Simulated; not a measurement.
# PtS: LDA, GGA and meta-GGA on one cell, part 2 of 2

Aim: hold the geometry of PtS and change the functional (LDA, PBEsol, r²SCAN), with LAPW and PAW, to see how pressure and electronic structure move. Some runs scale the volume too.

Several functionals; a cell built from a prototype (zincblende type), not taken from measurement. Earlier steps stand in the parts before.

## 7. PBEsol, PAW, volume × 0.96

Input file input.yaml:

```yaml
crystal:
  lattice:
    - [0.0, 2.6708311631, 2.6708311631]
    - [2.6708311631, 0.0, 2.6708311631]
    - [2.6708311631, 2.6708311631, 0.0]
  atoms:
    - { symbol: Pt, position: [0.0, 0.0, 0.0] }
    - { symbol: S, position: [0.25, 0.25, 0.25] }
kpoints:
  mp_grid: { grid: [12, 12, 12] }
scf:
  occupations: { method: fermi_dirac, width: 0.03 }
hamiltonian:
  xc: pbesol
  pseudopotentials: { kind: paw }
output:
  forces: true
  stress: true
  eigenvalues: true
  efg: { contact_densities: true }
```

Output (excerpt; [...] marks lines left out):

```text
Pt: output.efg is read without spin–orbit coupling, which moves field gradients at and beside such atoms by some per cent and up to a factor of two; PAW files take it under magnetization.noncollinear and magnetization.spin_orbit
[...]
Pseudopotentials: kind: paw
Pseudopotential: Pt, paw, valence charge 18, recommended cutoff 420 eV (normal)
Pseudopotential: S, paw, valence charge 6, recommended cutoff 420 eV (normal)
Functional definition: PBEsol
[...]
Crystal: 2 atoms, lattice volume = 38.104 Å³
Basis set: ecut = 420 eV, 725 PW (Γ), exchange–correlation on 54×54×54 points (8 copies of the dense FFT grid, shifted against one another)
Bands: 16, of which v1, the nominal top of the filled ones, is band 12 counted from 1 (11 counted from 0)
Symmetry: 24 space group operations
Space group: F-43m (ITA 216), of the structure as read, at distance tolerance 3.4e-5 Å
[...]
  atom   1  Pt    -0.00000000    -0.00000000    -0.00000000
  atom   2  S     -0.00000000    -0.00000000    -0.00000000
[...]
--- Stress (GPa, compression-positive) ---
       -0.178794       0.000000       0.000000
        0.000000      -0.178794      -0.000000
        0.000000      -0.000000      -0.178794
  P = ⅓ Tr σ = -0.1788 GPa (-1.788 kbar)
--- PAW observables at the nuclei: V_zz in 10²¹ V/m², potentials from the cell's mean, atoms counted from 1 ---
  atom   1  Pt V_zz =    +0.000000   η = 0.0000   by run symmetry: forbidden
            electrostatic potential = -16115.345189 V   contact ρ = 12069329.295094 e/Å³
  atom   2  S  V_zz =    -0.000000   η = 0.0000   by run symmetry: forbidden
            electrostatic potential = -1637.483972 V   contact ρ = 19701.716505 e/Å³
--- Band table (eV; the first three rows and the last of 72) ---
  k-point 0: bands = ["-86.3622", "-40.5881", "-40.5881", "-40.5881", "-2.9987", "5.7829", "5.7829", "5.7829", "9.0211", "9.0211", "13.3469", "14.8057", "14.8057", "14.8057", "19.2243", "19.2243"]
[...]
```

It took 5.7 s on 1 thread, shared host.

Result: pressure -0.18 GPa; no gap.

## 8. r²SCAN, LAPW

Input file input.yaml:

```yaml
crystal:
  lattice:
    - [0.0, 2.7074224384, 2.7074224384]
    - [2.7074224384, 0.0, 2.7074224384]
    - [2.7074224384, 2.7074224384, 0.0]
  atoms:
    - { symbol: Pt, position: [0.0, 0.0, 0.0] }
    - { symbol: S, position: [0.25, 0.25, 0.25] }
kpoints:
  mp_grid: { grid: [12, 12, 12] }
  band_path:
    path:
      - [0.0, 0.0, 0.0]
      - [-0.5, -0.5, 0.0]
      - [-0.375, -0.375, 0.25]
      - [-0.375, 0.0, 0.375]
      - [0.0, 0.0, 0.0]
      - [0.0, 0.0, 0.5]
      - [-0.5, -0.25, 0.25]
      - [-0.5, -0.5, 0.0]
    npoints: 5
scf:
  occupations: { method: fermi_dirac, width: 0.03 }
hamiltonian:
  xc: r2scan
  pseudopotentials: { kind: all_electron, lapw: { basis_error: 0.0005 } }
output:
  forces: true
  stress: true
  eigenvalues: true
```

Output (excerpt; [...] marks lines left out):

```text
LAPW: plane waves up to 9.216 Å⁻¹, error target 5.0e-4 eV per atom; small_component_spin mean_spin; S in spheres of 1.020 Å, 14 of its electrons in bands, Dirac shells []; Pt in spheres of 1.324 Å, 42 of its electrons in bands, Dirac shells []
[...]
[... 3 set-up lines as earlier in the session ...]
Functional definition: r2SCAN
[...]
Crystal: 2 atoms, lattice volume = 39.692 Å³
Basis set: ecut = 323.6059259475156 eV, 531 PW (Γ), exchange–correlation at level 3
Bands: 34, of which v1, the nominal top of the filled ones, is band 28 counted from 1 (27 counted from 0)
[... 2 set-up lines as earlier in the session ...]
[...]
the basis was enlarged: its passes take 4.1 MiB over the memory plan, 1 of 1 planned eigensolver slots
[...]
SCF iter   8: F=-511881.820641 eV  HF=-511881.820641 eV  |F-HF|=5.24e-10  |Δ(HF+E_count)|=   7.77e-8  Δρ=1.69e-6  dr2=9.83e-10  dr2_τ=2.94e-8  ethr=1.36e-10  ⟨swp⟩=3.0  Hψ=7422  notcnv=0
[...]
NSCF: frozen V_eff on 36 k-points
SCF converged after 8 iterations
Free energy (F): -511881.820641 eV
[...]
E sigma→0 (E₀):  -511881.818225 eV
Entropy (-TS):   -0.004832 eV (-2.416 meV/atom)
Fermi energy:    14.127548 eV
[...]
--- Forces (eV/Å), atoms counted from 1 ---
  atom   1  Pt    -0.00000000     0.00000000     0.00000000
  atom   2  S      0.00000000     0.00000000     0.00000000
[...]
--- Stress (GPa, compression-positive) ---
       -2.839252       0.000000       0.000000
        0.000000      -2.839252      -0.000000
        0.000000      -0.000000      -2.839252
  P = ⅓ Tr σ = -2.8393 GPa (-28.393 kbar)
--- Band table (eV; the first three rows and the last of 72) ---
[...]
```

Wall time 62 s (1 thread, shared host).

Result: pressure -2.84 GPa; no gap.

## 9. r²SCAN, PAW

input.yaml: that of step 8 with these lines changed.

```diff
@@ -25,3 +25,3 @@
   xc: r2scan
-  pseudopotentials: { kind: all_electron, lapw: { basis_error: 0.0005 } }
+  pseudopotentials: { kind: paw }
 output:
@@ -30 +30,2 @@
   eigenvalues: true
+  efg: { contact_densities: true }
```

Output (excerpt; [...] marks lines left out):

```text
Pt: output.efg is read without spin–orbit coupling, which moves field gradients at and beside such atoms by some per cent and up to a factor of two; PAW files take it under magnetization.noncollinear and magnetization.spin_orbit
[...]
[... 1 set-up line as earlier in the session ...]
Pseudopotential: Pt, paw, valence charge 18, recommended cutoff 500 eV (meta_gga)
Pseudopotential: S, paw, valence charge 6, recommended cutoff 500 eV (meta_gga)
[... 1 set-up line as earlier in the session ...]
[...]
Crystal: 2 atoms, lattice volume = 39.692 Å³
Basis set: ecut = 500 eV, 965 PW (Γ), exchange–correlation on 120×120×120 points (64 copies of the dense FFT grid, shifted against one another)
Bands: 16, of which v1, the nominal top of the filled ones, is band 12 counted from 1 (11 counted from 0)
[... 2 set-up lines as earlier in the session ...]
[...]
  atom   1  Pt    -0.00000000     0.00000000     0.00000000
  atom   2  S     -0.00000000     0.00000000    -0.00000000
[...]
--- Stress (GPa, compression-positive) ---
       -2.834503      -0.000000       0.000000
        0.000000      -2.834503      -0.000000
        0.000000      -0.000000      -2.834503
  P = ⅓ Tr σ = -2.8345 GPa (-28.345 kbar)
--- PAW observables at the nuclei: V_zz in 10²¹ V/m², potentials from the cell's mean, atoms counted from 1 ---
  atom   1  Pt V_zz =    +0.000000   η = 0.0000   by run symmetry: forbidden
            electrostatic potential = -16114.844270 V   contact ρ = 12079116.897494 e/Å³
  atom   2  S  V_zz =    +0.000000   η = 0.0000   by run symmetry: forbidden
            electrostatic potential = -1636.270920 V   contact ρ = 19739.781646 e/Å³
--- Band table (eV; the first three rows and the last of 72) ---
  k-point 0: bands = ["-89.0731", "-42.7290", "-42.7290", "-42.7290", "-4.2037", "4.9892", "4.9892", "4.9892", "8.2442", "8.2442", "12.8845", "13.9616", "13.9616", "13.9616", "18.8313", "18.8313"]
[...]
```

Wall time 14 s (1 thread, shared host).

This run gives: pressure -2.83 GPa; no gap.

## 10. r²SCAN, LAPW, volume × 0.96

Input file input.yaml:

```yaml
crystal:
  lattice:
    - [0.0, 2.6708311631, 2.6708311631]
    - [2.6708311631, 0.0, 2.6708311631]
    - [2.6708311631, 2.6708311631, 0.0]
  atoms:
    - { symbol: Pt, position: [0.0, 0.0, 0.0] }
    - { symbol: S, position: [0.25, 0.25, 0.25] }
kpoints:
  mp_grid: { grid: [12, 12, 12] }
scf:
  occupations: { method: fermi_dirac, width: 0.03 }
hamiltonian:
  xc: r2scan
  pseudopotentials: { kind: all_electron, lapw: { basis_error: 0.0005 } }
output:
  forces: true
  stress: true
  eigenvalues: true
```

Output (excerpt; [...] marks lines left out):

```text
LAPW: plane waves up to 9.378 Å⁻¹, error target 5.0e-4 eV per atom; small_component_spin mean_spin; S in spheres of 1.008 Å, 14 of its electrons in bands, Dirac shells []; Pt in spheres of 1.305 Å, 42 of its electrons in bands, Dirac shells []
[...]
[... 4 set-up lines as earlier in the session ...]
[...]
Crystal: 2 atoms, lattice volume = 38.104 Å³
Basis set: ecut = 335.1015466118864 eV, 531 PW (Γ), exchange–correlation at level 3
Bands: 34, of which v1, the nominal top of the filled ones, is band 28 counted from 1 (27 counted from 0)
[... 2 set-up lines as earlier in the session ...]
[...]
the basis was enlarged: its passes take 6.2 MiB over the memory plan, 1 of 1 planned eigensolver slots
[...]
SCF iter   8: F=-511881.824278 eV  HF=-511881.824278 eV  |F-HF|=1.16e-10  |Δ(HF+E_count)|=   3.17e-8  Δρ=2.03e-6  dr2=1.34e-9  dr2_τ=4.01e-8  ethr=1.79e-10  ⟨swp⟩=3.0  Hψ=7416  notcnv=0
[...]
SCF converged after 8 iterations
Free energy (F): -511881.824278 eV
[...]
E sigma→0 (E₀):  -511881.821834 eV
Entropy (-TS):   -0.004889 eV (-2.445 meV/atom)
Fermi energy:    15.018300 eV
[...]
--- Forces (eV/Å), atoms counted from 1 ---
  atom   1  Pt    -0.00000000     0.00000000    -0.00000000
  atom   2  S      0.00000000     0.00000000    -0.00000000
[...]
--- Stress (GPa, compression-positive) ---
        2.322942      -0.000000       0.000000
       -0.000000       2.322942      -0.000000
        0.000000      -0.000000       2.322942
  P = ⅓ Tr σ = 2.3229 GPa (23.229 kbar)
--- Band table (eV; the first three rows and the last of 72) ---
[...]
```

Run time: 55 s. Hardware: 1 thread, shared host.

In short: pressure 2.32 GPa; no gap.

## 11. r²SCAN, PAW, volume × 0.96

input.yaml: that of step 10 with these lines changed.

```diff
@@ -14,3 +14,3 @@
   xc: r2scan
-  pseudopotentials: { kind: all_electron, lapw: { basis_error: 0.0005 } }
+  pseudopotentials: { kind: paw }
 output:
@@ -19 +19,2 @@
   eigenvalues: true
+  efg: { contact_densities: true }
```

Output (excerpt; [...] marks lines left out):

```text
Pt: output.efg is read without spin–orbit coupling, which moves field gradients at and beside such atoms by some per cent and up to a factor of two; PAW files take it under magnetization.noncollinear and magnetization.spin_orbit
[...]
[... 4 set-up lines as earlier in the session ...]
[...]
Crystal: 2 atoms, lattice volume = 38.104 Å³
Basis set: ecut = 500 eV, 941 PW (Γ), exchange–correlation on 120×120×120 points (64 copies of the dense FFT grid, shifted against one another)
Bands: 16, of which v1, the nominal top of the filled ones, is band 12 counted from 1 (11 counted from 0)
[... 2 set-up lines as earlier in the session ...]
[...]
  atom   1  Pt    -0.00000000     0.00000000     0.00000000
  atom   2  S     -0.00000000     0.00000000    -0.00000000
[...]
--- Stress (GPa, compression-positive) ---
        2.324473       0.000000       0.000000
        0.000000       2.324473      -0.000000
        0.000000      -0.000000       2.324473
  P = ⅓ Tr σ = 2.3245 GPa (23.245 kbar)
--- PAW observables at the nuclei: V_zz in 10²¹ V/m², potentials from the cell's mean, atoms counted from 1 ---
  atom   1  Pt V_zz =    -0.000000   η = 0.0000   by run symmetry: forbidden
            electrostatic potential = -16115.631722 V   contact ρ = 12079142.600030 e/Å³
  atom   2  S  V_zz =    -0.000000   η = 0.0000   by run symmetry: forbidden
            electrostatic potential = -1637.093194 V   contact ρ = 19739.116244 e/Å³
--- Band table (eV; the first three rows and the last of 72) ---
  k-point 0: bands = ["-88.4509", "-42.1141", "-42.1141", "-42.1141", "-3.7469", "5.4428", "5.4428", "5.4428", "8.8133", "8.8133", "13.7649", "14.8923", "14.8923", "14.8923", "19.6241", "19.6241"]
[...]
```

Run time: 11 s. Hardware: 1 thread, shared host.

Read from it: pressure 2.32 GPa; no gap.

## 12. Functionals side by side

```
                        run  pressure (GPa)  SCF cycles, all passes
                  LDA, LAPW           -7.65                       7
                   LDA, PAW           -7.69                       6
               PBEsol, LAPW           -5.06                       7
                PBEsol, PAW           -5.09                       6
PBEsol, LAPW, volume × 0.96           -0.14                       7
 PBEsol, PAW, volume × 0.96           -0.18                       6
               r²SCAN, LAPW           -2.84                       8
                r²SCAN, PAW           -2.83                       6
r²SCAN, LAPW, volume × 0.96            2.32                       8
 r²SCAN, PAW, volume × 0.96            2.32                       6
```

## 13. Summary of results

This closing draws on all 2 parts.

| quantity | value |
| --- | --- |
| pressure, LDA (LAPW) | -7.65 GPa |
| pressure, PBEsol (LAPW) | -5.06 GPa |
| pressure, r²SCAN (LAPW) | -2.84 GPa |
| pressure, PBEsol, LAPW, volume × 0.96 | -0.14 GPa |
| pressure, r²SCAN, LAPW, volume × 0.96 | 2.32 GPa |

At the same cell the pressure rises in the order LDA (-7.6 GPa) < PBEsol (-5.1 GPa) < r²SCAN (-2.8 GPa) (LAPW): the lower it is, the smaller the cell that the functional wants. A straight line through the two PBEsol volumes puts zero pressure near 19.03 Å³/atom. A straight line through the two r²SCAN volumes puts zero pressure near 19.41 Å³/atom. Over the pairs set side by side here (LDA, PBEsol, PBEsol, r²SCAN, r²SCAN), PAW stays within 0.04 GPa of LAPW. Spin-orbit coupling is left out, though the cell holds Pt; in elements this heavy it can shift bands and gaps by tenths of an eV.
